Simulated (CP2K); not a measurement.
# revPBE-D3(BJ)/TZV2P-MOLOPT-PBE-GTH (core potential) run of C2H7NSi (SMILES C=C[SiH2]N), part 2 of 2

CP2K 2026.2. The steps go on from the part before.

**3. The distorted shape**

molecule.xyz reads:

```xyz
11

C     -0.389062     1.426529    -0.970473
C      0.376338     1.298129     0.109627
Si     0.883538    -0.354971     0.807127
N      0.289938    -1.714171    -0.054073
H     -0.680062     2.394129    -1.370173
H     -0.759762     0.555129    -1.504573
H      0.720038     2.206229     0.606127
H      0.386538    -0.447071     2.207127
H      2.370238    -0.427171     0.810527
H      0.691938    -1.996471    -0.931773
H     -0.953800    -2.102100     0.056300
```

job.inp reads:

```
&GLOBAL
  PROJECT job
  RUN_TYPE ENERGY
  PRINT_LEVEL MEDIUM
&END

&FORCE_EVAL
  METHOD QS
  &DFT
    BASIS_SET_FILE_NAME BASIS_MOLOPT_UZH
    POTENTIAL_FILE_NAME POTENTIAL_UZH
    &QS
      METHOD GPW
      EPS_DEFAULT 1.0E-10
    &END
    &MGRID
      CUTOFF 400
      REL_CUTOFF 50
      NGRIDS 4
    &END
    &POISSON
      PERIODIC NONE
      POISSON_SOLVER MULTIPOLE
    &END
    &SCF
      SCF_GUESS ATOMIC
      EPS_SCF 1.0E-06
      MAX_SCF 100
      ADDED_MOS 3
      &DIAGONALIZATION
        ALGORITHM STANDARD
      &END
      &MIXING
        METHOD BROYDEN_MIXING
        ALPHA 0.3
        NBUFFER 8
      &END
    &END
    &XC
      &XC_FUNCTIONAL
        &PBE
          PARAMETRIZATION REVPBE
        &END
      &END
      &VDW_POTENTIAL
        POTENTIAL_TYPE PAIR_POTENTIAL
        &PAIR_POTENTIAL
          TYPE DFTD3(BJ)
          PARAMETER_FILE_NAME dftd3.dat
          REFERENCE_FUNCTIONAL revPBE
          R_CUTOFF 15
        &END
      &END
    &END
    &PRINT
      &MOMENTS
        PERIODIC F
        REFERENCE COM
        MAX_MOMENT 1
      &END
      &MO ON
        ENERGIES T
        OCCUPATION_NUMBERS T
        NDIGITS 6
        &EACH
          QS_SCF 0
        &END
        ADD_LAST NUMERIC
      &END
      &HIRSHFELD OFF
      &END
    &END
  &END
  &SUBSYS
    &CELL
      ABC 10.3 11.5 10.7
      PERIODIC NONE
    &END
    &TOPOLOGY
      COORD_FILE_NAME molecule.xyz
      COORD_FILE_FORMAT XYZ
      &CENTER_COORDINATES
      &END
    &END
    &KIND C
      BASIS_SET TZV2P-MOLOPT-PBE-GTH-q4
      POTENTIAL GTH-PBE-q4
    &END
    &KIND Si
      BASIS_SET TZV2P-MOLOPT-PBE-GTH-q4
      POTENTIAL GTH-PBE-q4
    &END
    &KIND N
      BASIS_SET TZV2P-MOLOPT-PBE-GTH-q5
      POTENTIAL GTH-PBE-q5
    &END
    &KIND H
      BASIS_SET TZV2P-MOLOPT-PBE-GTH-q1
      POTENTIAL GTH-PBE-q1
    &END
  &END
&END
```

Run with:

```console
$ OMP_NUM_THREADS=1 cp2k.psmp job.inp > job.out
```

The program printed:

```text
CP2K| version string:                                       CP2K version 2026.2
 CP2K| Input file name                                                   job.inp

 GLOBAL| Basis set file name                                    BASIS_MOLOPT_UZH
 GLOBAL| Potential file name                                       POTENTIAL_UZH
 GLOBAL| Coordinate file name                                       molecule.xyz
 GLOBAL| Method name                                                        CP2K
 GLOBAL| Project name                                                        job
 GLOBAL| Run type                                                         ENERGY
 GLOBAL| FFT library                                                       FFTW3
 GLOBAL| Diagonalization library                                       ScaLAPACK
 GLOBAL| Global print level                                               MEDIUM
 GLOBAL| Total number of message passing processes                             1
 GLOBAL| Number of threads for this process                                    1
 GLOBAL| CPU model name                                                  UNKNOWN

 CELL| Volume [angstrom^3]:                                          1267.415000
 CELL| Vector a [angstrom]:      10.300     0.000     0.000   |a| =    10.300000
 CELL| Vector b [angstrom]:       0.000    11.500     0.000   |b| =    11.500000
 CELL| Vector c [angstrom]:       0.000     0.000    10.700   |c| =    10.700000
 CELL| Angle (b,c), alpha [degree]:                                    90.000000
 CELL| Angle (a,c), beta  [degree]:                                    90.000000
 CELL| Angle (a,b), gamma [degree]:                                    90.000000
 CELL| Numerically orthorhombic:                                             YES
 CELL| Periodicity                                                          NONE

 GENERATE|  Preliminary Number of Bonds generated:                             0
 GENERATE|  Achieved consistency in connectivity generation.

 PW_GRID| Information for grid number                                          1
 PW_GRID| Cutoff [a.u.]                                                     24.1
 PW_GRID| spherical cutoff:                                                   NO
 PW_GRID|   Bounds   1              0      49                Points:          50
 PW_GRID|   Bounds   2              0      49                Points:          50
 PW_GRID|   Bounds   3              0      49                Points:          50
 PW_GRID| Volume element (a.u.^3)  0.6842E-01     Volume (a.u.^3)      8552.9405
 PW_GRID| Grid span                                                    HALFSPACE

 DFT| Spin restricted Kohn-Sham (RKS) calculation                            RKS
 DFT| Multiplicity                                                             1
 DFT| Number of spin states                                                    1
 DFT| Charge                                                                   0
 DFT| Self-interaction correction (SIC)                                       NO
 DFT| Cutoffs: density                                              1.000000E-10
 DFT|          gradient                                             1.000000E-10
 DFT|          tau                                                  1.000000E-10
 DFT|          cutoff_smoothing_range                               0.000000E+00
 DFT| XC density smoothing                                                  NONE
 DFT| XC derivatives                                                          PW

 FUNCTIONAL| PBE:

 vdW POTENTIAL|                                                   Pair Potential
 vdW POTENTIAL|          DFT-D3 (Version 3.1)
 vdW POTENTIAL|          Potential Form: S. Grimme et al, JCP 132: 154104 (2010)
 vdW POTENTIAL|          BJ Damping: S. Grimme et al, JCC 32: 1456 (2011)
 vdW POTENTIAL|          Cutoff Radius [Bohr]:                             28.35
 vdW POTENTIAL|          s6 Scaling Factor:                               1.0000
 vdW POTENTIAL|          a1 Damping Factor:                               0.5238
 vdW POTENTIAL|          s8 Scaling Factor:                               2.3550
 vdW POTENTIAL|          a2 Damping Factor:                               3.5016
 vdW POTENTIAL|          Cutoff for CN calculation:                   0.1000E-05

 QS| Method:                                                                 GPW
 QS| Density plane wave grid type                        NON-SPHERICAL FULLSPACE
 QS| Number of grid levels:                                                    4
 QS| Density cutoff [a.u.]:                                                200.0
 QS| Multi grid cutoff [a.u.]: 1) grid level                               200.0
 QS|                           2) grid level                                66.7
 QS|                           3) grid level                                22.2
 QS|                           4) grid level                                 7.4
 QS| Grid level progression factor:                                          3.0
 QS| Relative density cutoff [a.u.]:                                        25.0
 QS| Interaction thresholds: eps_pgf_orb:                                1.0E-05
 QS|                         eps_filter_matrix:                          0.0E+00
 QS|                         eps_core_charge:                            1.0E-12
 QS|                         eps_rho_gspace:                             1.0E-10
 QS|                         eps_rho_rspace:                             1.0E-10
 QS|                         eps_gvg_rspace:                             1.0E-05
 QS|                         eps_ppl:                                    1.0E-02
[... 159 lines left out ...]
  Step     Update method      Time    Convergence         Total energy    Change
[... 1 line left out ...]
  Decoupling Energy:                                               0.0000067972
[... 1 line left out ...]
  Decoupling Energy:                                               0.0000128236
[... 1 line left out ...]
  Decoupling Energy:                                               0.0000261330
[... 1 line left out ...]
  Decoupling Energy:                                               0.0000418410
[... 1 line left out ...]
  Decoupling Energy:                                               0.0000522532
[... 1 line left out ...]
  Decoupling Energy:                                               0.0000582121
[... 1 line left out ...]
  Decoupling Energy:                                               0.0000731229
[... 1 line left out ...]
  Decoupling Energy:                                               0.0000773784
[... 1 line left out ...]
  Decoupling Energy:                                               0.0000827921
[... 1 line left out ...]
  Decoupling Energy:                                               0.0000825173
[... 1 line left out ...]
  Decoupling Energy:                                               0.0000823294
[... 1 line left out ...]
  Decoupling Energy:                                               0.0000823251
[... 1 line left out ...]
  Decoupling Energy:                                               0.0000823316
[... 1 line left out ...]
  Decoupling Energy:                                               0.0000823442
[... 1 line left out ...]
  Decoupling Energy:                                               0.0000823485
[... 1 line left out ...]
  Decoupling Energy:                                               0.0000823693
[... 1 line left out ...]
  Decoupling Energy:                                               0.0000823704
[... 1 line left out ...]
  Decoupling Energy:                                               0.0000823577
[... 1 line left out ...]
  Decoupling Energy:                                               0.0000823536
[... 1 line left out ...]
  Decoupling Energy:                                               0.0000823527
[... 1 line left out ...]
  Decoupling Energy:                                               0.0000823542
[... 1 line left out ...]
  Decoupling Energy:                                               0.0000823562
[... 1 line left out ...]
  Decoupling Energy:                                               0.0000823572
[... 1 line left out ...]
  Decoupling Energy:                                               0.0000823575
[... 2 lines left out ...]
  *** SCF run converged in    24 steps ***

  Electronic density on regular grids:        -24.0000000000        0.0000000000
  Core density on regular grids:               23.9999999979       -0.0000000021
  Total charge density on r-space grids:       -0.0000000021
  Total charge density g-space grids:          -0.0000000021

  Overlap energy of the core charge distribution:               0.00000212820636
  Self energy of the core charge distribution:                -71.61346399024860
  Core Hamiltonian energy:                                     21.21314575438106
  Hartree energy:                                              30.70064618210956
  Exchange-correlation energy:                                 -9.71510488053664
  Dispersion energy:                                           -0.02033592040768

  Total energy:                                               -29.43511072649594

 MO| EIGENVALUES AND OCCUPATION NUMBERS
 MO|
 MO|  Index      Eigenvalue [a.u.]        Eigenvalue [eV]             Occupation
 MO|      1              -0.746273             -20.307125               2.000000
 MO|      2              -0.686418             -18.678397               2.000000
 MO|      3              -0.521599             -14.193432               2.000000
[... 11 lines of this table left out ...]
 MO|     15               0.023831               0.648482               0.000000
 MO| Sum:                                                              24.000000
 MO| E(Fermi):           -0.213578 a.u.         -5.811764 eV
 MO| Band gap:            0.169101 a.u.          4.601474 eV

 !-----------------------------------------------------------------------------!
                     Mulliken Population Analysis

 #  Atom  Element  Kind  Atomic population                           Net charge
       1     C        1          4.010297                             -0.010297
       2     C        1          3.979619                              0.020381
       3     Si       2          3.494580                              0.505420
[... 7 lines of this table left out ...]
      11     H        4          0.780571                              0.219429
 # Total charge                             24.000000                  0.000000

 !-----------------------------------------------------------------------------!

 ELECTRIC/MAGNETIC MOMENTS
  Reference Point [Bohr]              9.18177915     10.56235690      9.74178915
  Charges
    Electronic=    -24.00000000    Core=    24.00000000    Total=     0.00000000
  Dipoles are based on the traditional operator.
  Dipole moment [Debye]
    X= -0.8649497E+00 Y= -0.1237473E+00 Z= -0.1068230E+01  Total=      1.3800606

 ENERGY| Total FORCE_EVAL ( QS ) energy [hartree]            -29.435110726495935

 MEMORY| Estimated peak process memory [MiB]                                1742

 -------------------------------------------------------------------------------
 ----                             MULTIGRID INFO                            ----
 -------------------------------------------------------------------------------
 count for grid        1:          41875          cutoff [a.u.]          200.00
 count for grid        2:          30545          cutoff [a.u.]           66.67
 count for grid        3:          19114          cutoff [a.u.]           22.22
 count for grid        4:           7790          cutoff [a.u.]            7.41
 total gridlevel count  :          99324

 -------------------------------------------------------------------------------
 -                                                                             -
 -                                T I M I N G                                  -
 -                                                                             -
 -------------------------------------------------------------------------------
 SUBROUTINE                       CALLS  ASD         SELF TIME        TOTAL TIME
                                MAXIMUM       AVERAGE  MAXIMUM  AVERAGE  MAXIMUM
 CP2K                                 1  1.0    0.152    0.152   44.887   44.887
 qs_energies                          1  2.0    0.000    0.000   44.106   44.106
 scf_env_do_scf                       1  3.0    0.000    0.000   43.428   43.428
 scf_env_do_scf_inner_loop           24  4.0    0.002    0.002   43.428   43.428
 qs_ks_update_qs_env                 24  5.0    0.000    0.000   31.752   31.752
 rebuild_ks_matrix                   24  6.0    0.000    0.000   31.750   31.750
 qs_ks_build_kohn_sham_matrix        24  7.0    0.003    0.003   31.749   31.749
 qs_vxc_create                       24  8.0    0.000    0.000   24.203   24.203
 xc_vxc_pw_create                    24  9.0    0.266    0.266   24.202   24.202
 fft_wrap_pw1pw2                    437 10.1    0.007    0.007   22.390   22.390
 fft_wrap_pw1pw2_200                290 11.4    2.905    2.905   21.833   21.833
 xc_rho_set_and_dset_create          24 10.0    0.179    0.179   15.077   15.077
 xc_pw_derive                       144 11.0    0.001    0.001   12.073   12.073
 fft3d_s                            438 12.1   11.940   11.940   11.948   11.948
 xc_functional_eval                  24 11.0    0.000    0.000    9.743    9.743
 -------------------------------------------------------------------------------

 -------------------------------------------------------------------------------
```

It took 45 s on 1 thread of Arm Neoverse V2, shared host; peak memory 1.7 GiB.

**4. What came out**

What follows sums up all 2 parts.

At revPBE-D3(BJ)/TZV2P-MOLOPT-PBE-GTH (core potential):

| quantity | value |
| --- | --- |
| first shape: total energy | -29.47481 Eh |
| first shape: dipole moment | 1.36 D |
| first shape: HOMO energy | -5.91 eV |
| first shape: LUMO energy | -1.14 eV |
| first shape: HOMO–LUMO gap | 4.77 eV |
| first shape: dispersion energy | -53.24 kJ/mol |
| distorted shape: total energy | -29.43511 Eh |
| distorted shape: dipole moment | 1.38 D |
| distorted shape: HOMO energy | -5.81 eV |
| distorted shape: LUMO energy | -1.21 eV |
| distorted shape: HOMO–LUMO gap | 4.60 eV |
| distorted shape: dispersion energy | -53.39 kJ/mol |
| energy change with the N4–H11 bond stretched from 1.006 to 1.307 Å | 1.080 eV |

**Reading.** With the N4–H11 bond stretched from 1.006 to 1.307 Å the energy rises by 1.08 eV (104 kJ/mol). The first shape isn't relaxed at this level, so the change isn't measured from a minimum.
